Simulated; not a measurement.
The system is Hf2Pd2Se2Br2O3.

```
Hf Pd Se Br O
1.0
     3.72613    0.00000    0.00000
    -1.86306    3.22692    0.00000
     0.00000    0.00000   17.00867
Hf Pd Se Br O
2 2 2 2 3
Direct
  0.66667 0.33333 0.93385
  0.33333 0.66667 0.06615
  0.00000 0.00000 0.30298
  0.00000 0.00000 0.69702
  0.33333 0.66667 0.22649
  0.66667 0.33333 0.77351
  0.66667 0.33333 0.39862
  0.33333 0.66667 0.60138
  0.33333 0.66667 0.92689
  0.66667 0.33333 0.07311
  0.00000 0.00000 0.00000
```

The cell was built by a generator and needn't be a form met in nature.

* Program: an electronic-structure code
* Task: relaxation of cell and atoms
* Functional: BLYP
* Potentials or basis: built-in PAW
* Cutoff: 420 eV (not typed: the program's choice for these potentials)
* k mesh: 6 × 6 × 2
* Occupations: fermi-dirac, width 0.05 eV
* Spin: no spin polarisation

At the start: volume 18.59 Å³/atom.

Task: Where does the relaxation end?

Result: It ends after 23 steps and the volume is 22.30 Å³/atom (+19.9 %); space group P-3m1 (No. 164, to 0.05 Å).

The path:
```tsv
step	energy change (eV)	largest force (eV/Å)	volume (Å³)
1	0.0000	0.4195	204.51
2	-0.0957	0.2627	218.13
3	-0.1451	0.0836	216.94
4	-0.1464	0.0192	217.46
5	-0.1459	0.0063	217.99
6	-0.1454	0.0050	218.39
7	-0.1755	0.0050	218.39
8	-0.1741	0.0215	221.90
9	-0.1700	0.0225	225.52
10	-0.1698	0.0064	225.83
11	-0.1683	0.0053	226.70
12	-0.1846	0.0058	226.70
13	-0.1793	0.0443	232.11
14	-0.1720	0.0360	236.29
15	-0.1765	0.0080	234.16
16	-0.1898	0.0066	234.16
17	-0.1861	0.0101	237.90
18	-0.1814	0.0095	241.03
19	-0.1827	0.0007	240.25
20	-0.1929	0.0009	240.25
21	-0.1891	0.0075	243.64
22	-0.1867	0.0029	245.29
23	-0.1946	0.0030	245.29
```

Final structure:
```
CELL_PARAMETERS angstrom
3.78688 0.00000 0.00000
-1.89344 3.27954 0.00000
0.00000 0.00000 19.75097
ATOMIC_POSITIONS crystal
Hf 0.66667 0.33333 0.94228
Hf 0.33333 0.66667 0.05772
Pd 0.00000 0.00000 0.26391
Pd 0.00000 0.00000 0.73609
Se 0.33333 0.66667 0.19636
Se 0.66667 0.33333 0.80364
Br 0.66667 0.33333 0.34864
Br 0.33333 0.66667 0.65136
O 0.33333 0.66667 0.93688
O 0.66667 0.33333 0.06312
O 0.00000 0.00000 0.00000
```

Caveat: the volume moved by over 15 %; the plane-wave basis is chosen anew once the cell has moved, so the energies of steps on either side of that aren't comparable; this functional lacks dispersion, which binds the layers, so the pressure and a relaxed spacing across them are unreliable, and here the layers came unbound; the PAW data sets come from PBE, with cores solved anew for the run's functional, which leaves a small shift of forces and pressure.

Time and hardware: the BLYP cell relaxation behind this (11 atoms in its input) took 2 min of wall time on 8 threads of Arm Neoverse V1, with a peak memory of 1.5 GiB. The command was `dft run input.yaml --threads 8 --pin off --max-ram 20480MiB --backend cpu --events-out ev --progress --plain --runs-dir out`. The host was shared, so the time is rough. The program was a development build.
